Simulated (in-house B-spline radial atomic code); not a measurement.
# Cn⁹²⁺: excited configurations

Wanted: excitation energies of Cn⁹²⁺ as differences of total energies (ΔSCF).

Program: in-house B-spline radial atomic code version 1. Level of theory: Dirac-Hartree-Fock, average of configuration, Fermi nucleus, basis-set limit. These are calculated values, not measurements, unless marked.

### 1 The atom as given

* element: copernicium (Z = 112)
* charge: +92
* electrons: 20
* configuration: [Ar] 3d2
* Hamiltonian: Dirac-Coulomb
* nucleus: Fermi, rms radius 6.072 fm

The outer shells:

[Ar] 3d2
```
[Ar] core
3d [↑ ][↑ ][  ][  ][  ]
```

The boxes draw the filling by Hund's rule, which heavy ions in jj coupling don't follow; these runs average over all states of the configuration.

The configuration is taken from the isoelectronic series, and need not be the lowest at this charge.

Input settings:

```ini
Z = 112
electrons = 20.0
configuration = [Ar] 3d2
hamiltonian = dirac
method = hf
spin_polarised = False
nucleus = fermi
rms_radius = 6.071585889341805
mass_number = 285
atomic_mass = 285.177227
speed_of_light = 137.035999084
```

The reference is known from an earlier run: -35794.329658 hartree in all. Up to eight levels, counted from the top:

| orbital | occupation | energy (eV) | <r> (bohr) |
| --- | --- | --- | --- |
| 2s1/2 | 2 | -48057.1 | 0.04003 |
| 2p1/2 | 2 | -47067.3 | 0.03107 |
| 2p3/2 | 4 | -36082.2 | 0.04414 |
| 3s1/2 | 2 | -18461.2 | 0.1026 |
| 3p1/2 | 2 | -18038.6 | 0.09448 |
| 3p3/2 | 4 | -15100.0 | 0.1150 |
| 3d3/2 | 0.8 | -14619.0 | 0.09715 |
| 3d5/2 | 1.2 | -14092.7 | 0.1027 |

### 2 Run with [Ne] 3s2 3p5 3d2 5p1

The settings differ from step 1 so:

```diff
@@ -2,3 +2,3 @@
 electrons = 20.0
-configuration = [Ar] 3d2
+configuration = [Ne] 3s2 3p5 3d2 5p1
 hamiltonian = dirac
```

Results of the run (chosen fields of its result record, rounded):

```text
{
  "status": "converged",
  "iterations": 7,
  "energy [hartree]": {"total": -35399.331554, "kinetic": 54483.205834, "nuclear": -92513.3643495, "coulomb": 2949.97621376, "exact_exchange": -319.149252285},
  "breit [hartree]": {"gaunt": 72.36533, "retardation": -6.43756, "frequency_dependence": -2.336125},
  "qed [hartree]": {"uehling": -30.55663, "wichmann_kroll": 1.930192},
  "recoil [hartree]": 0.03952547,
  "orbitals [hartree, bohr; first row names the columns]": [
    ["name", "occ", "eps", "<r>"],
    ["1s1/2", 2.0, -7410.4589, 0.0098193],
    ["2s1/2", 2.0, -1772.8894, 0.040006],
    ["2p1/2", 2.0, -1736.7978, 0.031069],
    ["2p3/2", 4.0, -1332.5476, 0.04414],
    ["3s1/2", 2.0, -682.50404, 0.10237],
    ["3p1/2", 1.6667, -667.70752, 0.094215],
    ["3p3/2", 3.3333, -559.20786, 0.11459],
    ["3d3/2", 0.8, -541.82586, 0.096812],
    ["3d5/2", 1.2, -522.36097, 0.10236],
    ["5p1/2", 0.33333, -209.28055, 0.32142],
    ["5p3/2", 0.66667, -189.13153, 0.3571]
  ],
  "sum_r [bohr^k]": {"-1": 826.8906, "1": 1.627557, "2": 0.2672873},
  "energy_minus_base [hartree]": 394.998104
}
```

Wall time 0.38 s (1 thread, shared host).

energy_minus_base is the energy less that of the reference run.

### 3 [Ne] 3s2 3p5 3d2 6f1

The settings differ from step 2 so:

```diff
@@ -2,3 +2,3 @@
 electrons = 20.0
-configuration = [Ne] 3s2 3p5 3d2 5p1
+configuration = [Ne] 3s2 3p5 3d2 6f1
 hamiltonian = dirac
```

Result record:

```text
{
  "status": "converged",
  "iterations": 7,
  "energy [hartree]": {"total": -35326.3697194, "kinetic": 54375.5816919, "nuclear": -92311.2165662, "coulomb": 2927.93667958, "exact_exchange": -318.671524651},
  "breit [hartree]": {"gaunt": 72.10926, "retardation": -6.396427, "frequency_dependence": -2.321232},
  "qed [hartree]": {"uehling": -30.54599, "wichmann_kroll": 1.929317},
  "recoil [hartree]": 0.03958784,
  "orbitals [hartree, bohr; first row names the columns]": [
    ["name", "occ", "eps", "<r>"],
    ["1s1/2", 2.0, -7412.1007, 0.009819],
    ["2s1/2", 2.0, -1774.1363, 0.040001],
    ["2p1/2", 2.0, -1738.1173, 0.031065],
    ["2p3/2", 4.0, -1333.7438, 0.044134],
    ["3s1/2", 2.0, -683.44051, 0.10236],
    ["3p1/2", 1.6667, -668.65949, 0.094201],
    ["3p3/2", 3.3333, -560.10979, 0.11456],
    ["3d3/2", 0.8, -542.78413, 0.096784],
    ["3d5/2", 1.2, -523.3016, 0.10233],
    ["6f5/2", 0.42857, -123.41367, 0.49877],
    ["6f7/2", 0.57143, -122.48879, 0.50335]
  ],
  "sum_r [bohr^k]": {"-1": 825.0855, "1": 1.783509, "2": 0.4178572},
  "energy_minus_base [hartree]": 467.959938
}
```

Run time: 0.53 s. Hardware: 1 thread, shared host.

### 4 Configuration [Ne] 3s2 3p5 3d2 5g1

The settings differ from step 3 so:

```diff
@@ -2,3 +2,3 @@
 electrons = 20.0
-configuration = [Ne] 3s2 3p5 3d2 6f1
+configuration = [Ne] 3s2 3p5 3d2 5g1
 hamiltonian = dirac
```

Result record:

```text
{
  "status": "converged",
  "iterations": 7,
  "energy [hartree]": {"total": -35377.9210508, "kinetic": 54426.6856556, "nuclear": -92435.7942428, "coulomb": 2949.74986892, "exact_exchange": -318.56233247},
  "breit [hartree]": {"gaunt": 72.09793, "retardation": -6.393583, "frequency_dependence": -2.321792},
  "qed [hartree]": {"uehling": -30.54641, "wichmann_kroll": 1.929343},
  "recoil [hartree]": 0.03969603,
  "orbitals [hartree, bohr; first row names the columns]": [
    ["name", "occ", "eps", "<r>"],
    ["1s1/2", 2.0, -7410.9922, 0.009819],
    ["2s1/2", 2.0, -1773.0262, 0.040001],
    ["2p1/2", 2.0, -1737.0091, 0.031065],
    ["2p3/2", 4.0, -1332.6303, 0.044133],
    ["3s1/2", 2.0, -682.24105, 0.10235],
    ["3p1/2", 1.6667, -667.47181, 0.094191],
    ["3p3/2", 3.3333, -558.89523, 0.11456],
    ["3d3/2", 0.8, -541.59469, 0.096773],
    ["3d5/2", 1.2, -522.10495, 0.10232],
    ["5g7/2", 0.44444, -174.89264, 0.28975],
    ["5g9/2", 0.55556, -174.07134, 0.29209]
  ],
  "sum_r [bohr^k]": {"-1": 826.1978, "1": 1.57309, "2": 0.2247809},
  "energy_minus_base [hartree]": 416.408607
}
```

Wall time 0.52 s (1 thread, shared host).

Radial density 4πr²n(r) and radial functions P(r) = rR(r):

| r (bohr) | 4πr²n | 3p3/2 | 3d5/2 | 5g9/2 |
| --- | --- | --- | --- | --- |
| 0.000936 | 68.22 | 0.0231 | 0.0001 | 0.0000 |
| 0.00135 | 96.42 | 0.0440 | 0.0004 | 0.0000 |
| 0.00196 | 130.7 | 0.0840 | 0.0011 | 0.0000 |
| 0.00283 | 165.6 | 0.1562 | 0.0030 | 0.0000 |
| 0.00408 | 192.5 | 0.2832 | 0.0081 | 0.0000 |
| 0.00590 | 200.4 | 0.4990 | 0.0220 | 0.0000 |
| 0.00853 | 185.0 | 0.8365 | 0.0582 | 0.0000 |
| 0.0123 | 164.2 | 1.2971 | 0.1464 | 0.0001 |
| 0.0178 | 171.2 | 1.7955 | 0.3504 | 0.0004 |
| 0.0257 | 202.8 | 2.0321 | 0.7676 | 0.0020 |
| 0.0372 | 188.7 | 1.5019 | 1.5006 | 0.0099 |
| 0.0537 | 120.1 | -0.1425 | 2.4668 | 0.0439 |
| 0.0777 | 101.9 | -2.3092 | 3.1959 | 0.1704 |
| 0.112 | 92.05 | -3.2371 | 2.9380 | 0.5376 |
| 0.162 | 30.85 | -2.1153 | 1.6491 | 1.2967 |
| 0.234 | 6.313 | -0.5996 | 0.4563 | 2.0784 |
| 0.339 | 3.379 | -0.0545 | 0.0443 | 1.8369 |
| 0.490 | 0.4596 | -0.0011 | 0.0010 | 0.6831 |
| 0.707 | 0.005288 | 0.0000 | 0.0000 | 0.0738 |
| 1.02 | 1.689e-06 | 0.0000 | 0.0000 | 0.0013 |

Clear maxima of the radial density (full grid of the record): 0.0059, 0.031 bohr.

X-ray form factor of the spherical density:

| sinθ/λ (1/Å) | f (electrons) |
| --- | --- |
| 0 | 20.000 |
| 0.1 | 19.983 |
| 0.2 | 19.934 |
| 0.3 | 19.853 |
| 0.4 | 19.741 |
| 0.6 | 19.432 |
| 0.8 | 19.027 |
| 1 | 18.545 |
| 1.4 | 17.437 |
| 1.8 | 16.241 |
| 2.5 | 14.140 |
| 4 | 10.135 |
| 6 | 6.929 |

### 5 Run with [Ne] 3s2 3p5 3d2 6d1

The settings differ from step 4 so:

```diff
@@ -2,3 +2,3 @@
 electrons = 20.0
-configuration = [Ne] 3s2 3p5 3d2 5g1
+configuration = [Ne] 3s2 3p5 3d2 6d1
 hamiltonian = dirac
```

Result record:

```text
{
  "status": "converged",
  "iterations": 7,
  "energy [hartree]": {"total": -35329.5229539, "kinetic": 54381.5170405, "nuclear": -92319.8693604, "coulomb": 2927.56260594, "exact_exchange": -318.733239915},
  "breit [hartree]": {"gaunt": 72.16726, "retardation": -6.409312, "frequency_dependence": -2.322431},
  "qed [hartree]": {"uehling": -30.54544, "wichmann_kroll": 1.929285},
  "recoil [hartree]": 0.03951362,
  "orbitals [hartree, bohr; first row names the columns]": [
    ["name", "occ", "eps", "<r>"],
    ["1s1/2", 2.0, -7412.0199, 0.009819],
    ["2s1/2", 2.0, -1774.1199, 0.040003],
    ["2p1/2", 2.0, -1738.0796, 0.031066],
    ["2p3/2", 4.0, -1333.7405, 0.044137],
    ["3s1/2", 2.0, -683.52162, 0.10236],
    ["3p1/2", 1.6667, -668.73259, 0.094205],
    ["3p3/2", 3.3333, -560.19302, 0.11457],
    ["3d3/2", 0.8, -542.85954, 0.096777],
    ["3d5/2", 1.2, -523.38222, 0.10232],
    ["6d3/2", 0.4, -127.38361, 0.51383],
    ["6d5/2", 0.6, -125.14246, 0.52384]
  ],
  "sum_r [bohr^k]": {"-1": 825.1627, "1": 1.801989, "2": 0.4379036},
  "energy_minus_base [hartree]": 464.806704
}
```

Run time: 0.39 s. Hardware: 1 thread, shared host.

### 6 Configuration [Ar] 3d1 6s1

The settings differ from step 5 so:

```diff
@@ -2,3 +2,3 @@
 electrons = 20.0
-configuration = [Ne] 3s2 3p5 3d2 6d1
+configuration = [Ar] 3d1 6s1
 hamiltonian = dirac
```

Result record:

```text
{
  "status": "converged",
  "iterations": 7,
  "energy [hartree]": {"total": -35411.3801342, "kinetic": 54661.4575186, "nuclear": -92682.9762695, "coulomb": 2937.62825346, "exact_exchange": -327.489636812},
  "breit [hartree]": {"gaunt": 73.05205, "retardation": -6.490804, "frequency_dependence": -2.386855},
  "qed [hartree]": {"uehling": -30.66702, "wichmann_kroll": 1.937654},
  "recoil [hartree]": 0.03951061,
  "orbitals [hartree, bohr; first row names the columns]": [
    ["name", "occ", "eps", "<r>"],
    ["1s1/2", 2.0, -7410.1344, 0.0098204],
    ["2s1/2", 2.0, -1774.1938, 0.040011],
    ["2p1/2", 2.0, -1737.8923, 0.031056],
    ["2p3/2", 4.0, -1333.9399, 0.044105],
    ["3s1/2", 2.0, -684.20104, 0.10233],
    ["3p1/2", 2.0, -668.84433, 0.094208],
    ["3p3/2", 4.0, -560.15779, 0.11459],
    ["3d3/2", 0.4, -543.42574, 0.096737],
    ["3d5/2", 0.6, -523.8946, 0.10228],
    ["6s1/2", 1.0, -142.61182, 0.48772]
  ],
  "sum_r [bohr^k]": {"-1": 828.408, "1": 1.777413, "2": 0.4009084},
  "energy_minus_base [hartree]": 382.949523
}
```

Wall time 0.33 s (1 thread, shared host).

### 7 All configurations in order

| net move | configuration | energy above the reference (eV) | largest <r> (bohr) |
| --- | --- | --- | --- |
| 3d → 6s | [Ar] 3d1 6s1 | 10420.6 | 0.488 |
| 3p → 5p | [Ne] 3s2 3p5 3d2 5p1 | 10748.4 | 0.357 |
| 3p → 5g | [Ne] 3s2 3p5 3d2 5g1 | 11331.1 | 0.292 |
| 3p → 6d | [Ne] 3s2 3p5 3d2 6d1 | 12648.0 | 0.524 |
| 3p → 6f | [Ne] 3s2 3p5 3d2 6f1 | 12733.8 | 0.503 |

Quantum defects of the promoted electron, δ = n − ζ/√(−2ε) with ζ = 93 and ε its orbital energy in hartree:

| promotion | δ |
| --- | --- |
| 3d → 6s | 0.493 |
| 3p → 5p | 0.301 |
| 3p → 5g | 0.021 |
| 3p → 6d | 0.142 |
| 3p → 6f | 0.068 |

What this shows: At the bottom stands 3d → 6s (10420.6 eV), at the top 3p → 6f (12733.8 eV). Of those tabulated, the defect is largest for 6s (0.49) and least for 5g (0.02); at this charge much of the defect is relativistic. Two partly filled shells share a symmetry and can mix in the average, which may lower the energy, for: 3p → 5p; 3p → 6d. These are averages over configurations, without correlation, not spectroscopic levels.
